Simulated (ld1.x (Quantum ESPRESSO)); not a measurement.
# Tantalum: generating and testing a PAW potential, part 2 of 2

Task: generate the file, and judge it by its errors in other configurations, its logarithmic derivatives, its ghosts and its cutoff.

ld1.x (Quantum ESPRESSO) 7.5; LDA (PW92), scalar-relativistic. The steps go on from the part before.

### Step 3. Transferability test

Ta.test.in reads:

```
 &input
   title='Ta', zed=73., rel=1, dft='PW', iswitch=2,
   config='[Xe] 4f14 5d3 6s1.5 6p0.5'
 /
 &test
   file_pseudo='Ta.UPF', nconf=10,
   configts(1)='5s2 5p6 5d3 6s1.5 6p0.5',
   configts(2)='5s2 5p6 5d3 6s2 6p0',
   configts(3)='5s2 5p6 5d3 6s1 6p0',
   configts(4)='5s2 5p6 5d3 6s0 6p0',
   configts(5)='5s2 5p6 5d3 6s0 6p1',
   configts(6)='5s2 5p6 5d2 6s0 6p0',
   configts(7)='5s2 5p6 5d2 6s2 6p0',
   configts(8)='5s2 5p6 5d3.5 6s1.5 6p0',
   configts(9)='5s2 5p6 5d3 6s1.5 6p0.5', lsdts(9)=1,
   configts(10)='5s2 5p6 5d3 6s2 6p0', lsdts(10)=1
 /
```

The run is started by

```
$ ld1.x < Ta.test.in > Ta.test.out
```

Ta.test.out, the pseudopotential blocks:

```text
     ---------------------- Testing the pseudopotential ----------------------

     Ta
     scalar relativistic calculation

     atomic number is 73.00   valence charge is 13.00
     dft =SLA  PW   NOGX NOGC   lsd =0 sic =0 latt =0  beta=0.20 tr2=1.0E-14
     mesh =1273 r(mesh) = 100.43799 xmin = -7.00 dx = 0.01250

     n l     nl             e AE (Ry)        e PS (Ry)    De AE-PS (Ry)
     1 0     5S   1( 2.00)       -5.43754       -5.43747       -0.00007
     2 1     5P   1( 6.00)       -2.96553       -2.96549       -0.00005
     3 2     5D   1( 3.00)       -0.32804       -0.32802       -0.00002
     2 0     6S   1( 1.50)       -0.45075       -0.45074       -0.00001
     3 1     6P   1( 0.50)       -0.13799       -0.13799       -0.00000

     eps = 8.2E-15  iter =  6

     Etot =  -31190.532561 Ry,  -15595.266281 Ha, -424368.814369 eV
     Etotps =  -707.820920 Ry,    -353.910460 Ha,   -9630.394217 eV

     Ekin =     227.776688 Ry,     113.888344 Ha,    3099.059711 eV
     Encl =    -413.477716 Ry,    -206.738858 Ha,   -5625.650919 eV
     Ehrt =      89.584152 Ry,      44.792076 Ha,    1218.854478 eV
     Ecxc =    -611.704043 Ry,    -305.852021 Ha,   -8322.657487 eV
     (Ecc =     -42.180590 Ry,     -21.090295 Ha,    -573.896170 eV)

     ---------------------- End of pseudopotential test ----------------------

     ---------------------- Testing the pseudopotential ----------------------

     Ta
     [...]
     n l     nl             e AE (Ry)        e PS (Ry)    De AE-PS (Ry)
     1 0     5S   1( 2.00)       -5.37965       -5.37961       -0.00004
     2 1     5P   1( 6.00)       -2.90778       -2.90767       -0.00012
     3 2     5D   1( 3.00)       -0.27802       -0.27794       -0.00008
     2 0     6S   1( 2.00)       -0.41253       -0.41255        0.00002
     3 1     6P   1( 0.00)       -0.10860       -0.10857       -0.00003

     eps = 1.4E-15  iter = 15

     Etot =  -31190.686556 Ry,  -15595.343278 Ha, -424370.909573 eV
     Etotps =  -707.974967 Ry,    -353.987483 Ha,   -9632.490135 eV
     dEtot_ae =      -0.153995 Ry
     dEtot_ps =      -0.154047 Ry,   Delta E=       0.000052 Ry

     [...]
     ---------------------- End of pseudopotential test ----------------------

     ---------------------- Testing the pseudopotential ----------------------

     Ta
     [...]
     n l     nl             e AE (Ry)        e PS (Ry)    De AE-PS (Ry)
     1 0     5S   1( 2.00)       -5.91569       -5.91568       -0.00001
     2 1     5P   1( 6.00)       -3.44426       -3.44428        0.00001
     3 2     5D   1( 3.00)       -0.79066       -0.79068        0.00002
     2 0     6S   1( 1.00)       -0.87507       -0.87507        0.00001
     3 1     6P   1( 0.00)       -0.49854       -0.49855        0.00001

     eps = 3.2E-15  iter = 10

     Etot =  -31190.047581 Ry,  -15595.023790 Ha, -424362.215872 eV
     Etotps =  -707.335764 Ry,    -353.667882 Ha,   -9623.793335 eV
     dEtot_ae =       0.484981 Ry
     dEtot_ps =       0.485156 Ry,   Delta E=      -0.000175 Ry

     [...]
     ---------------------- End of pseudopotential test ----------------------

     ---------------------- Testing the pseudopotential ----------------------

     Ta
     [...]
     n l     nl             e AE (Ry)        e PS (Ry)    De AE-PS (Ry)
     1 0     5S   1( 2.00)       -6.53291       -6.53398        0.00108
     2 1     5P   1( 6.00)       -4.05971       -4.06062        0.00090
     3 2     5D   1( 3.00)       -1.36930       -1.36973        0.00043
     2 0     6S   1( 0.00)       -1.37926       -1.37939        0.00013
     3 1     6P   1( 0.00)       -0.93276       -0.93293        0.00017

     eps = 5.8E-15  iter = 10

     Etot =  -31188.922985 Ry,  -15594.461492 Ha, -424346.914968 eV
     Etotps =  -706.210775 Ry,    -353.105388 Ha,   -9608.487086 eV
     dEtot_ae =       1.609576 Ry
     dEtot_ps =       1.610144 Ry,   Delta E=      -0.000568 Ry

     [...]
     ---------------------- End of pseudopotential test ----------------------

     ---------------------- Testing the pseudopotential ----------------------

     Ta
     [...]
     n l     nl             e AE (Ry)        e PS (Ry)    De AE-PS (Ry)
     1 0     5S   1( 2.00)       -6.02291       -6.02304        0.00013
     2 1     5P   1( 6.00)       -3.55016       -3.55041        0.00024
     3 2     5D   1( 3.00)       -0.87983       -0.87999        0.00015
     2 0     6S   1( 0.00)       -0.94043       -0.94039       -0.00004
     3 1     6P   1( 1.00)       -0.55362       -0.55369        0.00007

     eps = 9.7E-15  iter = 14

     Etot =  -31189.666488 Ry,  -15594.833244 Ha, -424357.030848 eV
     Etotps =  -706.954676 Ry,    -353.477338 Ha,   -9618.608377 eV
     dEtot_ae =       0.866073 Ry
     dEtot_ps =       0.866243 Ry,   Delta E=      -0.000170 Ry

     [...]
     ---------------------- End of pseudopotential test ----------------------

     ---------------------- Testing the pseudopotential ----------------------

     Ta
     [...]
     n l     nl             e AE (Ry)        e PS (Ry)    De AE-PS (Ry)
     1 0     5S   1( 2.00)       -7.45012       -7.46117        0.01106  !
     2 1     5P   1( 6.00)       -4.95652       -4.96501        0.00849  !
     3 2     5D   1( 2.00)       -2.16486       -2.16894        0.00409
     2 0     6S   1( 0.00)       -2.01737       -2.01899        0.00162
     3 1     6P   1( 0.00)       -1.48159       -1.48286        0.00127

     eps = 8.4E-17  iter = 10

     Etot =  -31187.164384 Ry,  -15593.582192 Ha, -424322.987981 eV
     Etotps =  -704.449915 Ry,    -352.224958 Ha,   -9584.529364 eV
     dEtot_ae =       3.368177 Ry
     dEtot_ps =       3.371004 Ry,   Delta E=      -0.002827 Ry

     [...]
     ---------------------- End of pseudopotential test ----------------------

     ---------------------- Testing the pseudopotential ----------------------

     Ta
     [...]
     n l     nl             e AE (Ry)        e PS (Ry)    De AE-PS (Ry)
     1 0     5S   1( 2.00)       -6.10072       -6.10567        0.00495
     2 1     5P   1( 6.00)       -3.61680       -3.62018        0.00338
     3 2     5D   1( 2.00)       -0.90907       -0.91012        0.00105
     2 0     6S   1( 2.00)       -0.93875       -0.93912        0.00038
     3 1     6P   1( 0.00)       -0.53824       -0.53821       -0.00003

     eps = 5.7E-15  iter = 10

     Etot =  -31190.105192 Ry,  -15595.052596 Ha, -424362.999711 eV
     Etotps =  -707.393306 Ry,    -353.696653 Ha,   -9624.576243 eV
     dEtot_ae =       0.427369 Ry
     dEtot_ps =       0.427613 Ry,   Delta E=      -0.000244 Ry

     [...]
     ---------------------- End of pseudopotential test ----------------------

     ---------------------- Testing the pseudopotential ----------------------

     Ta
     [...]
     n l     nl             e AE (Ry)        e PS (Ry)    De AE-PS (Ry)
     1 0     5S   1( 2.00)       -5.31396       -5.31252       -0.00144
     2 1     5P   1( 6.00)       -2.84655       -2.84556       -0.00099
     3 2     5D   1( 3.50)       -0.24023       -0.24005       -0.00018
     2 0     6S   1( 1.50)       -0.39445       -0.39448        0.00003
     3 1     6P   1( 0.00)       -0.10164       -0.10169        0.00005

     eps = 7.2E-15  iter = 13

     Etot =  -31190.614381 Ry,  -15595.307191 Ha, -424369.927589 eV
     Etotps =  -707.902582 Ry,    -353.951291 Ha,   -9631.505288 eV
     dEtot_ae =      -0.081820 Ry
     dEtot_ps =      -0.081662 Ry,   Delta E=      -0.000158 Ry

     [...]
     ---------------------- End of pseudopotential test ----------------------

     ---------------------- Testing the pseudopotential ----------------------

     Ta
     [...]
     n l     nl             e AE (Ry)        e PS (Ry)    De AE-PS (Ry)
     1 0     5S   1( 1.00)       -5.45212       -5.45182       -0.00030
     2 1     5P   1( 3.00)       -2.99193       -2.99154       -0.00039
     3 2     5D   1( 3.00)       -0.37091       -0.37062       -0.00030
     2 0     6S   1( 1.00)       -0.48833       -0.48831       -0.00003
     3 1     6P   1( 0.50)       -0.15884       -0.15885        0.00001
     1 0     5S   2( 1.00)       -5.37750       -5.37837        0.00087
     2 1     5P   2( 3.00)       -2.89209       -2.89308        0.00099
     3 2     5D   2( 0.00)       -0.23746       -0.23817        0.00071
     2 0     6S   2( 0.50)       -0.37336       -0.37365        0.00029
     3 1     6P   2( 0.00)       -0.09441       -0.09446        0.00005

     eps = 6.0E-15  iter = 17

     Etot =  -31190.653767 Ry,  -15595.326884 Ha, -424370.463464 eV
     Etotps =  -707.941397 Ry,    -353.970698 Ha,   -9632.033391 eV
     dEtot_ae =      -0.121206 Ry
     dEtot_ps =      -0.120477 Ry,   Delta E=      -0.000729 Ry

     [...]
     ---------------------- End of pseudopotential test ----------------------

     ---------------------- Testing the pseudopotential ----------------------

     Ta
     [...]
     n l     nl             e AE (Ry)        e PS (Ry)    De AE-PS (Ry)
     1 0     5S   1( 1.00)       -5.39770       -5.39720       -0.00050
     2 1     5P   1( 3.00)       -2.93714       -2.93654       -0.00060
     3 2     5D   1( 3.00)       -0.31842       -0.31803       -0.00039
     2 0     6S   1( 1.00)       -0.44198       -0.44197       -0.00001
     3 1     6P   1( 0.00)       -0.12186       -0.12184       -0.00002
     1 0     5S   2( 1.00)       -5.32700       -5.32763        0.00064
     2 1     5P   2( 3.00)       -2.84345       -2.84416        0.00071
     3 2     5D   2( 0.00)       -0.20895       -0.20945        0.00051
     2 0     6S   2( 1.00)       -0.36529       -0.36552        0.00023
     3 1     6P   2( 0.00)       -0.08850       -0.08851        0.00000

     eps = 2.7E-15  iter = 12

     Etot =  -31190.768317 Ry,  -15595.384158 Ha, -424372.021986 eV
     Etotps =  -708.056083 Ry,    -354.028041 Ha,   -9633.593776 eV
     dEtot_ae =      -0.235755 Ry
     dEtot_ps =      -0.235163 Ry,   Delta E=      -0.000592 Ry

     [...]
     ---------------------- End of pseudopotential test ----------------------
```

Excitation and ionisation energies from 5s2 5p6 5d3 6s1.5 6p0.5, with the error of the potential. Spin-polarised rows fill open shells by Hund's rule and count from the unpolarised reference.

| valence configuration | charge | ΔE all-electron (eV) | error AE − PS (meV) |
| --- | --- | --- | --- |
| 5s2 5p6 5d3 6s2 6p0 | 0 | -2.095 | +0.7 |
| 5s2 5p6 5d3 6s1 6p0 | +1 | 6.599 | -2.4 |
| 5s2 5p6 5d3 6s0 6p0 | +2 | 21.899 | -7.7 |
| 5s2 5p6 5d3 6s0 6p1 | +1 | 11.784 | -2.3 |
| 5s2 5p6 5d2 6s0 6p0 | +3 | 45.826 | -38 |
| 5s2 5p6 5d2 6s2 6p0 | +1 | 5.815 | -3.3 |
| 5s2 5p6 5d3.5 6s1.5 6p0 | 0 | -1.113 | -2.1 |
| 5s2 5p6 5d3 6s1.5 6p0.5 (spin-polarised) | 0 | -1.649 | -9.9 |
| 5s2 5p6 5d3 6s2 6p0 (spin-polarised) | 0 | -3.208 | -8.1 |

### Step 4. Scattering by logarithmic derivatives

Taken from the files of the generation run. The phase is arctan(r·u′/u) with u = r·R, unwrapped, with energies in Ry. A pole is an energy at which the radial function vanishes at the test radius. The pseudo phase is shifted by a multiple of π to meet the all-electron one at the reference energy. Levels narrower than the energy grid can be missing from the poles. Left out: p, where the overlap operator is not positive , so their phases aren't trusted. The last column is the largest difference on the grid between −1 and +1 Ry.

| channel | radius (bohr) | reference (Ry) | poles AE | poles PS | window around the reference with phases within 0.05 rad (Ry) | largest difference near zero (rad) |
| --- | --- | --- | --- | --- | --- | --- |
| s | 3.01 | -0.45 | -5.42, 1.13 | -5.42, 1.13 | below 4.1 | 0.000 |
| d | 3.01 | -0.33 | 0.07, 4.77 | 0.07, 2.48 | below 1.7 | 0.001 |

Phases (rad) along the scan:

```
E (Ry)    d AE    d PS    s AE    s PS
 -7.00   1.444   1.444   1.436   1.436
 -6.48   1.439   1.439   1.429   1.429
 -5.96   1.433   1.433   1.420   1.420
 -5.44   1.426   1.426  -1.198  -1.189
 -4.92   1.419   1.419  -1.733  -1.733
 -4.40   1.409   1.409  -1.747  -1.747
 -3.88   1.398   1.398  -1.763  -1.763
 -3.36   1.384   1.384  -1.783  -1.783
 -2.84   1.365   1.365  -1.811  -1.811
 -2.32   1.340   1.340  -1.852  -1.852
 -1.80   1.300   1.300  -1.923  -1.923
 -1.28   1.222   1.222  -2.077  -2.077
 -0.76   0.947   0.946  -2.612  -2.612
 -0.24  -1.232  -1.232  -4.045  -4.045
  0.28  -1.664  -1.664  -4.510  -4.510
  0.80  -1.815  -1.816  -4.659  -4.658
  1.32  -2.012  -2.018  -4.739  -4.738
  1.84  -2.584  -2.715  -4.800  -4.799
  2.36  -3.925  -4.433  -4.861  -4.861
  2.88  -4.400  -7.137  -4.944  -4.942
  3.40  -4.556  -7.600  -5.096  -5.089
  3.92  -4.635  -7.718  -5.542  -5.511
  4.44  -4.686  -7.780  -6.872  -6.814
  4.96  -4.726  -7.821  -7.464  -7.446
```

### Step 5. Cutoff and ghost test in a Bessel basis

A separate test, outside the generator: the pseudo-atom's Hamiltonian at the reference potential is diagonalised in spherical Bessel functions j_l(qr) that vanish at 20 bohr, with q² up to the cutoff.

No cutoffs are read. The overlap operator is not positive in p (lowest eigenvalue -0.045), so the test is not defined there. The ghost test is not conclusive.

### Step 6. Results

What follows sums up all 2 parts.

```
                                                quantity                             value
                                                 cutoffs                    not determined
                                            bound ghosts                    not determined
         largest test error (AE − PS), unpolarised tests  -38 meV, for 5s2 5p6 5d2 6s0 6p0
largest phase difference near zero energy, channels read                         0.001 rad
         lowest eigenvalue of the overlap (Bessel basis)                        -0.045 (p)
               density cutoff estimated by the generator                            104 Ry
```

What this shows: The overlap operator is not positive definite in p, so a plane-wave run would break down once the basis is large enough. The worst unpolarised test, 5s2 5p6 5d2 6s0 6p0, is off by 38 meV on 45.8 eV; by total energies transferability rates as fair. That test lies far up in energy; among those under 40 eV, nearer to bonding, the largest error is 7.7 meV. No cutoffs are read. Ghosts could not be judged. Near zero energy the phases of the channels with partial waves that could be evaluated agree within 0.001 rad. All of this concerns the isolated atom, not yet a solid.

Cost: the run behind this took 3.1 s (wall time) on one thread of Arm Neoverse V1. The machine was shared with other jobs.
